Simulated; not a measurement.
# F on a two-dimensional sheet of AlO of the M2X2 type: a line through a two-coordinate scan, part 3 of 4

How does the energy of F on a two-dimensional sheet of AlO of the M2X2 type (4 atoms of substrate and one adsorbate in a 1 × 1 cell) vary with height of F5 above the plane of O3, at position of F5 along the long diagonal of the hexagonal surface cell, from above O3 = 4.54 Å?

DFT PBE+D3(BJ), scalar-relativistic, plane waves, PAW. The steps go on from the part before.

## 8. Point (4.54 Å, 2.29 Å)

input.yaml reads:

```yaml
crystal:
  lattice:
    - [2.9513112036, 0.0, 0.0]
    - [-1.4756556018, 2.5559104768, 0.0]
    - [0.0, 0.0, 20.9406266152]
  atoms:
    - { symbol: Al, position: [0.0, 0.0, 0.3473633785] }
    - { symbol: Al, position: [0.0, 0.0, 0.2228500557] }
    - { symbol: O, position: [0.3333333333, 0.6666666667, 0.3791971826] }
    - { symbol: O, position: [0.3333333333, 0.6666666667, 0.1910162515] }
    - { symbol: F, position: [1.2222222222, -0.2222222222, 0.4885539866], spin: 1.0 }
basis:
  ecutwfc: 420
kpoints:
  mp_grid: { grid: [9, 9, 1] }
hamiltonian:
  xc: pbe
  pseudopotentials: { kind: paw, paw: { folder: soft_1 } }
  dispersion: d3bj
scf:
  occupations: { method: gaussian, width: 0.05 }
output:
  forces: true
  eigenvalues: true
  populations: true
magnetization:
  spin_polarized: true
efield:
  axis: 3
  dipole_correction: true
  ramp_width: 0.04
```

Command:

```sh
$ dft run input.yaml --threads 1 --pin off --max-ram 3072MiB --backend cpu --events-out ev --progress --plain --runs-dir out
```

What it wrote:

```text
Warning: RAYON_NUM_THREADS=1 ignored (pool sized by the plan → 1); use --threads N
Engine: dft, aarch64-unknown-linux-gnu
Pseudopotentials: kind: paw
Pseudopotential: Al, paw, valence charge 3, recommended cutoff 420 eV (normal), <dir>
Pseudopotential: O, paw, valence charge 6, recommended cutoff 420 eV (normal), <dir>
Pseudopotential: F, paw, valence charge 7, recommended cutoff 420 eV (normal), <dir>
Functional definition: PBE
  parameter kappa = 0.804
  parameter beta = 0.06672455060314922
  exchange = pbe_x(kappa = kappa, mu = beta*pi^2/3)
  correlation = pbe_c(beta = beta)
Crystal: 5 atoms, lattice volume = 157.961 Å³
Basis set: ecut = 420 eV, 3021 PW (Γ), exchange–correlation on 40×40×288 points (8 copies of the dense FFT grid, shifted against one another)
Bands: 18, of which v1, the nominal top of the filled ones, is band 13 counted from 1 (12 counted from 0)
Symmetry: 2 space group operations
k-points: 25 of 81 (time reversal used)
Non-local potential: Al, projectors of the file, l = 0: 2, l = 1: 2, l = 2: 1
Non-local potential: O, projectors of the file, l = 0: 2, l = 1: 2, l = 2: 1
Non-local potential: F, projectors of the file, l = 0: 2, l = 1: 2, l = 2: 1
PAW form: soft (Blöchl's): semilocal exchange-correlation on the pseudo side does not see the compensation charge
PAW one-centre angular grid: Al, 110 points (default); XC on 64 Gauss nodes
PAW one-centre angular grid: O, 110 points (default); XC on 64 Gauss nodes
PAW one-centre angular grid: F, 110 points (default); XC on 64 Gauss nodes
Starting moments: Σ|m| = 1 μB on 1 of 5 sites
Initial wavefunctions: pseudopotential atomic-orbital guess
Functional: x = pbe(κ = 0.804, μ = 0.2195149727645171), c = pbe(β = 0.06672455060314922)
SCF iter   1: F=—  HF=-3023.940589 eV  |F-HF|=—  |Δ(HF+E_count)|=         —  Δρ=7.16e-2 (↑4.19e-2 ↓7.16e-2)  dr2=4.47e1  dr2_m=1.16e0  M=0.016 μB ∫|m|=0.131 μB  β_m=0.30  ethr=3.10e-3  p=-0.000 e·Å  D=-8.50e-7 V/Å  ΔV_dip=0.00 eV  dr2_dipole=9.98e0  V_vac-E_F(+/−)=9.00/9.00 eV  ⟨swp⟩=9.0  Hψ=6306  notcnv=0
efield: sawtooth ramp at fractional position 0.8198 (placed from the atoms, in the widest stretch of the axis that holds none; the zero of the levels goes with the place), width 0.0400; the density the first Hamiltonian is built on has a dipole p = -0.000 e·Å; the dipole correction subtracts the counter field D = -8.50e-7 V/Å, which shifts the + side's vacuum level by +0.00 eV against the − side's; the planar-averaged density in the ramp window peaks in size at 1.2e-6 e/Å³
preconditioner: auto → LDOS  [metal: Δε(μ)=0.017 eV  Ē_g=15.251 eV  σ=0.050 eV  W_gap=0.19  n_scr=12 (ndim 8)  ℏωp=14.8 eV  f_vac=0.558  D(μ)=1.66/eV (n_scr^D=8)]
spin=Collinear: LDOS preconditioning applied to the charge; magnetization (m = ρ↑ − ρ↓) channel mixes plain (no charge-response kernel on spin).
SCF iter   2: F=—  HF=-3023.072071 eV  |F-HF|=—  |Δ(HF+E_count)|=   8.69e-1  Δρ=1.02e-1 (↑3.41e-2 ↓1.02e-1)  dr2=7.85e1  dr2_m=3.13e0  M=2.251 μB ∫|m|=2.254 μB  β_m=1.00  ethr=3.10e-3  p=-0.339 e·Å  D=-3.88e-1 V/Å  ΔV_dip=8.12 eV  dr2_dipole=2.38e1  V_vac-E_F(+/−)=10.71/2.59 eV  ⟨swp⟩=3.5  Hψ=2381  notcnv=0  defer=62  κ⁻¹=1.0e0(r=1)
SCF iter   3: F=—  HF=-3019.050116 eV  |F-HF|=—  |Δ(HF+E_count)|=    4.02e0  Δρ=4.23e-2 (↑4.23e-2 ↓3.20e-2)  dr2=3.10e0  dr2_m=1.53e0  M=1.000 μB ∫|m|=1.134 μB  β_m=0.30  ethr=3.10e-3  p=-0.151 e·Å  D=-1.73e-1 V/Å  ΔV_dip=3.63 eV  dr2_dipole=1.58e-1  V_vac-E_F(+/−)=9.44/5.81 eV  ⟨swp⟩=3.0  Hψ=2342  notcnv=0  defer=51  κ⁻¹=1.0e-2(r=2)
SCF iter   4: F=—  HF=-3019.018872 eV  |F-HF|=—  |Δ(HF+E_count)|=   3.12e-2  Δρ=2.97e-2 (↑2.97e-2 ↓2.33e-2)  dr2=1.20e0  dr2_m=8.69e-1  M=1.000 μB ∫|m|=1.058 μB  β_m=0.30  ethr=3.10e-3  p=-0.196 e·Å  D=-2.25e-1 V/Å  ΔV_dip=4.70 eV  dr2_dipole=1.83e-1  V_vac-E_F(+/−)=9.73/5.02 eV  ⟨swp⟩=2.8  Hψ=2010  notcnv=0  defer=50  κ⁻¹=1.3e-3(r=3)
SCF iter   5: F=—  HF=-3019.105476 eV  |F-HF|=—  |Δ(HF+E_count)|=   8.66e-2  Δρ=2.12e-2 (↑2.12e-2 ↓1.85e-2)  dr2=4.51e-1  dr2_m=5.13e-1  M=1.000 μB ∫|m|=1.032 μB  β_m=0.30  ethr=3.10e-3  p=-0.206 e·Å  D=-2.36e-1 V/Å  ΔV_dip=4.94 eV  dr2_dipole=1.19e-1  V_vac-E_F(+/−)=9.88/4.94 eV  ⟨swp⟩=2.0  Hψ=1390  notcnv=0  defer=50  κ⁻¹=5.0e-5(r=4)
SCF iter   6: F=—  HF=-3019.208263 eV  |F-HF|=—  |Δ(HF+E_count)|=   1.03e-1  Δρ=2.04e-2 (↑1.54e-2 ↓2.04e-2)  dr2=9.59e-2  dr2_m=4.48e-1  M=0.951 μB ∫|m|=0.983 μB  β_m=0.30  ethr=1.81e-3  p=-0.192 e·Å  D=-2.20e-1 V/Å  ΔV_dip=4.60 eV  dr2_dipole=1.34e-2  V_vac-E_F(+/−)=9.86/5.26 eV  ⟨swp⟩=1.5  Hψ=1110  notcnv=0  defer=50  κ⁻¹=3.7e-5(r=5)
SCF iter   7: F=—  HF=-3019.282054 eV  |F-HF|=—  |Δ(HF+E_count)|=   7.38e-2  Δρ=1.19e-2 (↑1.14e-2 ↓1.19e-2)  dr2=1.83e-2  dr2_m=1.82e-1  M=0.951 μB ∫|m|=0.980 μB  β_m=0.30  ethr=3.84e-4  p=-0.194 e·Å  D=-2.22e-1 V/Å  ΔV_dip=4.64 eV  dr2_dipole=5.98e-5  V_vac-E_F(+/−)=9.92/5.28 eV  ⟨swp⟩=3.0  Hψ=1702  notcnv=0  defer=52  κ⁻¹=9.9e-6(r=6)
SCF iter   8: F=—  HF=-3019.327590 eV  |F-HF|=—  |Δ(HF+E_count)|=   4.55e-2  Δρ=1.52e-2 (↑7.81e-3 ↓1.52e-2)  dr2=4.40e-1  dr2_m=1.88e-1  M=0.932 μB ∫|m|=0.962 μB  β_m=0.30  ethr=7.33e-5  p=-0.194 e·Å  D=-2.23e-1 V/Å  ΔV_dip=4.66 eV  dr2_dipole=1.27e-1  V_vac-E_F(+/−)=9.96/5.30 eV  ⟨swp⟩=2.7  Hψ=1820  notcnv=0  defer=52  κ⁻¹=1.3e-6(r=7)
SCF iter   9: F=—  HF=-3019.335895 eV  |F-HF|=—  |Δ(HF+E_count)|=   8.31e-3  Δρ=7.27e-3 (↑4.80e-3 ↓7.27e-3)  dr2=1.92e-2  dr2_m=5.10e-2  M=0.951 μB ∫|m|=0.977 μB  β_m=1.00  ethr=7.33e-5  p=-0.208 e·Å  D=-2.39e-1 V/Å  ΔV_dip=5.00 eV  dr2_dipole=4.23e-3  V_vac-E_F(+/−)=10.10/5.10 eV  ⟨swp⟩=2.1  Hψ=1388  notcnv=0  defer=52  κ⁻¹=9.8e-7(r=8)
SCF iter  10: F=—  HF=-3019.356103 eV  |F-HF|=—  |Δ(HF+E_count)|=   2.02e-2  Δρ=7.46e-3 (↑1.46e-3 ↓7.46e-3)  dr2=1.04e-1  dr2_m=1.32e-2  M=0.951 μB ∫|m|=0.977 μB  β_m=0.30  ethr=7.33e-5  p=-0.209 e·Å  D=-2.39e-1 V/Å  ΔV_dip=5.00 eV  dr2_dipole=2.21e-2  V_vac-E_F(+/−)=10.14/5.14 eV  ⟨swp⟩=2.0  Hψ=1262  notcnv=0  defer=52  κ⁻¹=3.6e-6(r=8)
SCF iter  11: F=—  HF=-3019.366771 eV  |F-HF|=—  |Δ(HF+E_count)|=   1.07e-2  Δρ=1.14e-2 (↑2.57e-3 ↓1.14e-2)  dr2=1.70e-1  dr2_m=2.86e-2  M=0.951 μB ∫|m|=0.978 μB  β_m=1.20  ethr=7.33e-5  p=-0.209 e·Å  D=-2.40e-1 V/Å  ΔV_dip=5.02 eV  dr2_dipole=2.81e-2  V_vac-E_F(+/−)=10.15/5.13 eV  ⟨swp⟩=1.0  Hψ=850  notcnv=0  defer=52
Mixer restart at iter 11: flushing history
spin-set hold released at iteration 11 (site moments contracting): the magnetisation degrees of freedom join the quasi-Newton model from the next iteration; the mixer history was flushed
SCF iter  12: F=—  HF=-3019.360920 eV  |F-HF|=—  |Δ(HF+E_count)|=   5.85e-3  Δρ=1.05e-2 (↑5.28e-3 ↓1.05e-2)  dr2=1.05e-1  dr2_m=1.25e-2  M=0.952 μB ∫|m|=0.984 μB  β_m=0.65  ethr=7.33e-5  p=-0.210 e·Å  D=-2.41e-1 V/Å  ΔV_dip=5.04 eV  dr2_dipole=6.11e-3  V_vac-E_F(+/−)=10.09/5.05 eV  ⟨swp⟩=2.0  Hψ=1540  notcnv=0  defer=52
density mixer auto → msr1: a metal under ldos (density of states about μ 1.09 of a free-electron gas's, 12 screened modes)
SCF iter  13: F=—  HF=-3019.372420 eV  |F-HF|=—  |Δ(HF+E_count)|=   1.15e-2  Δρ=5.73e-3 (↑2.01e-3 ↓5.73e-3)  dr2=1.22e-1  dr2_m=1.31e-2  M=1.000 μB ∫|m|=1.034 μB  β_m=0.76  ethr=7.33e-5  p=-0.210 e·Å  D=-2.40e-1 V/Å  ΔV_dip=5.03 eV  dr2_dipole=3.22e-2  V_vac-E_F(+/−)=9.86/4.83 eV  ⟨swp⟩=2.8  Hψ=1916  notcnv=0  defer=51
SCF iter  14: F=—  HF=-3019.370930 eV  |F-HF|=—  |Δ(HF+E_count)|=   1.49e-3  Δρ=3.44e-3 (↑6.45e-4 ↓3.44e-3)  dr2=2.55e-2  dr2_m=3.84e-3  M=0.985 μB ∫|m|=1.017 μB  β_m=0.88  ethr=7.33e-5  p=-0.205 e·Å  D=-2.35e-1 V/Å  ΔV_dip=4.93 eV  dr2_dipole=6.08e-3  V_vac-E_F(+/−)=9.88/4.96 eV  ⟨swp⟩=2.0  Hψ=1831  notcnv=0  defer=54
SCF iter  15: F=—  HF=-3019.373164 eV  |F-HF|=—  |Δ(HF+E_count)|=   2.23e-3  Δρ=1.20e-3 (↑1.04e-3 ↓1.20e-3)  dr2=4.26e-3  dr2_m=9.21e-4  M=0.968 μB ∫|m|=1.003 μB  β_m=0.94  ethr=7.33e-5  p=-0.200 e·Å  D=-2.29e-1 V/Å  ΔV_dip=4.80 eV  dr2_dipole=9.50e-4  V_vac-E_F(+/−)=9.76/4.95 eV  ⟨swp⟩=1.9  Hψ=1462  notcnv=0  defer=54
SCF iter  16: F=—  HF=-3019.374236 eV  |F-HF|=—  |Δ(HF+E_count)|=   1.07e-3  Δρ=8.29e-4 (↑4.92e-4 ↓8.29e-4)  dr2=2.01e-3  dr2_m=1.56e-4  M=0.964 μB ∫|m|=0.999 μB  β_m=0.81  ethr=1.70e-5  p=-0.197 e·Å  D=-2.26e-1 V/Å  ΔV_dip=4.73 eV  dr2_dipole=8.72e-5  V_vac-E_F(+/−)=9.73/5.00 eV  ⟨swp⟩=2.5  Hψ=1641  notcnv=0  defer=54
SCF iter  17: F=—  HF=-3019.373988 eV  |F-HF|=—  |Δ(HF+E_count)|=   2.48e-4  Δρ=7.48e-4 (↑1.72e-4 ↓7.48e-4)  dr2=2.91e-4  dr2_m=1.91e-4  M=0.958 μB ∫|m|=0.994 μB  β_m=0.78  ethr=8.02e-6  p=-0.199 e·Å  D=-2.28e-1 V/Å  ΔV_dip=4.77 eV  dr2_dipole=7.00e-7  V_vac-E_F(+/−)=9.75/4.99 eV  ⟨swp⟩=2.2  Hψ=1549  notcnv=0  defer=53
SCF iter  18: F=—  HF=-3019.374094 eV  |F-HF|=—  |Δ(HF+E_count)|=   1.07e-4  Δρ=3.01e-4 (↑7.92e-5 ↓3.01e-4)  dr2=9.90e-5  dr2_m=4.01e-5  M=0.960 μB ∫|m|=0.996 μB  β_m=0.89  ethr=1.16e-6  p=-0.198 e·Å  D=-2.27e-1 V/Å  ΔV_dip=4.75 eV  dr2_dipole=1.85e-5  V_vac-E_F(+/−)=9.73/4.97 eV  ⟨swp⟩=2.6  Hψ=1785  notcnv=0  defer=53
SCF iter  19: F=—  HF=-3019.374117 eV  |F-HF|=—  |Δ(HF+E_count)|=   2.31e-5  Δρ=3.18e-4 (↑8.94e-5 ↓3.18e-4)  dr2=1.29e-4  dr2_m=3.50e-5  M=0.960 μB ∫|m|=0.996 μB  β_m=0.84  ethr=3.96e-7  p=-0.197 e·Å  D=-2.25e-1 V/Å  ΔV_dip=4.72 eV  dr2_dipole=1.42e-5  V_vac-E_F(+/−)=9.70/4.98 eV  ⟨swp⟩=2.2  Hψ=1634  notcnv=0  defer=53
SCF iter  20: F=—  HF=-3019.374129 eV  |F-HF|=—  |Δ(HF+E_count)|=   1.15e-5  Δρ=1.55e-4 (↑3.27e-5 ↓1.55e-4)  dr2=6.20e-5  dr2_m=7.50e-6  M=0.958 μB ∫|m|=0.994 μB  β_m=0.75  ethr=3.96e-7  p=-0.197 e·Å  D=-2.26e-1 V/Å  ΔV_dip=4.73 eV  dr2_dipole=1.41e-5  V_vac-E_F(+/−)=9.71/4.98 eV  ⟨swp⟩=2.1  Hψ=1641  notcnv=0  defer=53
SCF iter  21: F=—  HF=-3019.374130 eV  |F-HF|=—  |Δ(HF+E_count)|=   8.28e-7  Δρ=6.99e-5 (↑1.30e-5 ↓6.99e-5)  dr2=9.08e-6  dr2_m=1.62e-6  M=0.959 μB ∫|m|=0.995 μB  β_m=0.80  ethr=2.48e-7  p=-0.197 e·Å  D=-2.26e-1 V/Å  ΔV_dip=4.73 eV  dr2_dipole=1.42e-6  V_vac-E_F(+/−)=9.71/4.98 eV  ⟨swp⟩=1.0  Hψ=895  notcnv=0  defer=53
SCF iter  22: F=—  HF=-3019.374130 eV  |F-HF|=—  |Δ(HF+E_count)|=   5.43e-7  Δρ=1.62e-5 (↑5.95e-6 ↓1.62e-5)  dr2=3.60e-7  dr2_m=1.01e-7  M=0.960 μB ∫|m|=0.995 μB  β_m=0.79  ethr=3.63e-8  p=-0.197 e·Å  D=-2.26e-1 V/Å  ΔV_dip=4.73 eV  dr2_dipole=8.79e-8  V_vac-E_F(+/−)=9.70/4.98 eV  ⟨swp⟩=2.0  Hψ=1387  notcnv=0  defer=53
SCF iter  23: F=—  HF=-3019.374130 eV  |F-HF|=—  |Δ(HF+E_count)|=   1.65e-7  Δρ=3.67e-6 (↑3.41e-6 ↓3.67e-6)  dr2=3.09e-8  dr2_m=1.48e-8  M=0.960 μB ∫|m|=0.996 μB  β_m=0.90  ethr=4.00e-10  p=-0.197 e·Å  D=-2.26e-1 V/Å  ΔV_dip=4.73 eV  dr2_dipole=1.12e-8  V_vac-E_F(+/−)=9.70/4.98 eV  ⟨swp⟩=13.8  Hψ=6035  notcnv=0
SCF iter  24: F=-3019.374130 eV  HF=-3019.374130 eV  |F-HF|=2.42e-8  |Δ(HF+E_count)|=   4.19e-8  Δρ=1.33e-6 (↑1.33e-6 ↓1.29e-6)  dr2=1.22e-9  dr2_m=1.56e-9  M=0.960 μB ∫|m|=0.996 μB  ethr=1.23e-10  p=-0.197 e·Å  D=-2.26e-1 V/Å  ΔV_dip=4.73 eV  dr2_dipole=2.78e-11  V_vac-E_F(+/−)=9.70/4.98 eV  ⟨swp⟩=6.3  Hψ=3562  notcnv=0
SCF 1 converged in 24 iterations: F = -3019.374130 eV  dr2 = 1.22e-9
SCF converged after 24 iterations
Magnetization: 0.9597 μB (12.9799 up, 12.0201 down)
Absolute magnetization: 0.9963 μB (∫|ρ↑−ρ↓|, with the PAW one-centre terms)
Spin contamination: 0.0031 ħ² per cell (⟨S²⟩ above its minimum at these occupations)
Per-site moments (μB) at R_I (Å): [(0.0014174782049628544, 0.7547504024556139), (0.003639298168191277, 0.7547504027703252), (0.0553573242453783, 0.7547504024556139), (0.006674742802985119, 0.7547504027703252), (0.8263625137502407, 0.9732466468066202)]
Free energy (F): -3019.374130 eV
Harris-Foulkes:  -3019.374130 eV  (|F-HF|=2.42e-8)
Internal energy: -3019.372584 eV  (E = F + TS)
E sigma→0 (E₀):  -3019.373357 eV
Entropy (-TS):   -0.001547 eV (-0.309 meV/atom)
Fermi energy:    -2.654252 eV
Dipole field:    D = -0.225758 V/Å  (p = -0.197075 e·Å, saw-weighted, corrected)
Work function:   Φ+ = 9.7038 eV   Φ− = 4.9764 eV
Levels:          The Fermi level and band energies are counted from a zero that moves with the ramp; work functions are not
--- Per-component energies (eV) ---
  E_band       = -261.086051
  E_kinetic    = 580.321274
  E_local      = -10698.467290  (includes V_loc(G=0)·N_el)
  E_nonlocal   = 212.262406
  E_hartree    = 5074.382688
  E_xc         = -294.815144
  E_vxc        = -338.603992  (∫ρ·V_xc dr)
  E_paw        = -1468.752617  (= ΣΔE_a)
  E_vpaw       = -165.680340  (= ΣTr[D̂ρ^β])
  E_aug_tail   = 0.002260  (compensation charges beyond the density's cutoff)
  E_efield     = 0.022246  (sawtooth field / dipole correction)
  E_vefield    = 0.314767  (∫n·V_field dr)
  E_ewald      = 3576.329646
  E_disp       = -0.658054  (pairwise vdW)
  E_smearing   = -0.001547  (= −TS)
  E_closure    = -0.000000  (closes the sum)
  Σ components = -3019.374130   (vs F -3019.374130, Δ=0.00e0)
--- Forces (eV/Å), atoms counted from 1 ---
  atom   1  Al     0.01404546    -0.00810915     1.47091293
  atom   2  Al    -0.00677314     0.00391047    -0.17534802
  atom   3  O      0.11290184    -0.06518391    -1.21265447
  atom   4  O      0.00203104    -0.00117262    -0.02397679
  atom   5  F     -0.12219941     0.07055186    -0.05893641
  max |Σ_I F_I| component: 5.80e-6 eV/Å
--- Band table (eV; the first three rows and the last of 50) ---
  k-point 0 ↑: bands = ["-23.7368", "-23.2458", "-22.5596", "-10.1024", "-7.8742", "-7.1773", "-7.1753", "-6.5219", "-6.5062", "-5.9309", "-4.5756", "-3.7741", "-3.4807", "-0.4337", "1.8300", "2.6665", "3.9896", "5.8140"]
  k-point 1 ↑: bands = ["-23.7079", "-23.1505", "-22.4696", "-9.9454", "-7.7885", "-7.7042", "-7.2613", "-7.0539", "-6.5965", "-5.8263", "-4.4283", "-3.7941", "-3.6005", "0.0936", "2.1218", "3.0566", "4.2400", "5.8676"]
  k-point 2 ↑: bands = ["-23.6351", "-22.8979", "-22.2299", "-9.6878", "-8.6815", "-8.1003", "-7.4663", "-7.4250", "-6.7937", "-5.7218", "-4.2485", "-3.9584", "-3.6986", "1.1604", "2.6273", "3.2970", "4.3983", "5.2014"]
  k-point 24 ↓: bands = ["-22.3569", "-21.9426", "-21.5433", "-10.7840", "-10.0011", "-7.8122", "-7.4671", "-7.0958", "-6.4878", "-3.9903", "-3.4866", "-2.9758", "-2.6720", "-0.8646", "2.2335", "4.6149", "5.0899", "5.8302"]
--- Löwdin populations: 5 sites ---
  site symbol       q [e]    m [muB]
     0     Al      2.0673     0.0063
     1     Al      2.0796     0.0258
     2      O      6.7393     0.0603
     3      O      6.8148     0.0077
     4      F      7.1016     0.8582
  spilling = 0.007893 (of n_electrons = 25.000000)
```

Run time: 31 s. Hardware: 1 thread of Arm Neoverse V2, shared host; peak memory 0.4 GiB.

Read from this run: work function 9.70 eV (top face), 4.98 eV (bottom face); dipole along +c -0.197 e·Å per cell.

(Continued in part 4 of 4.)
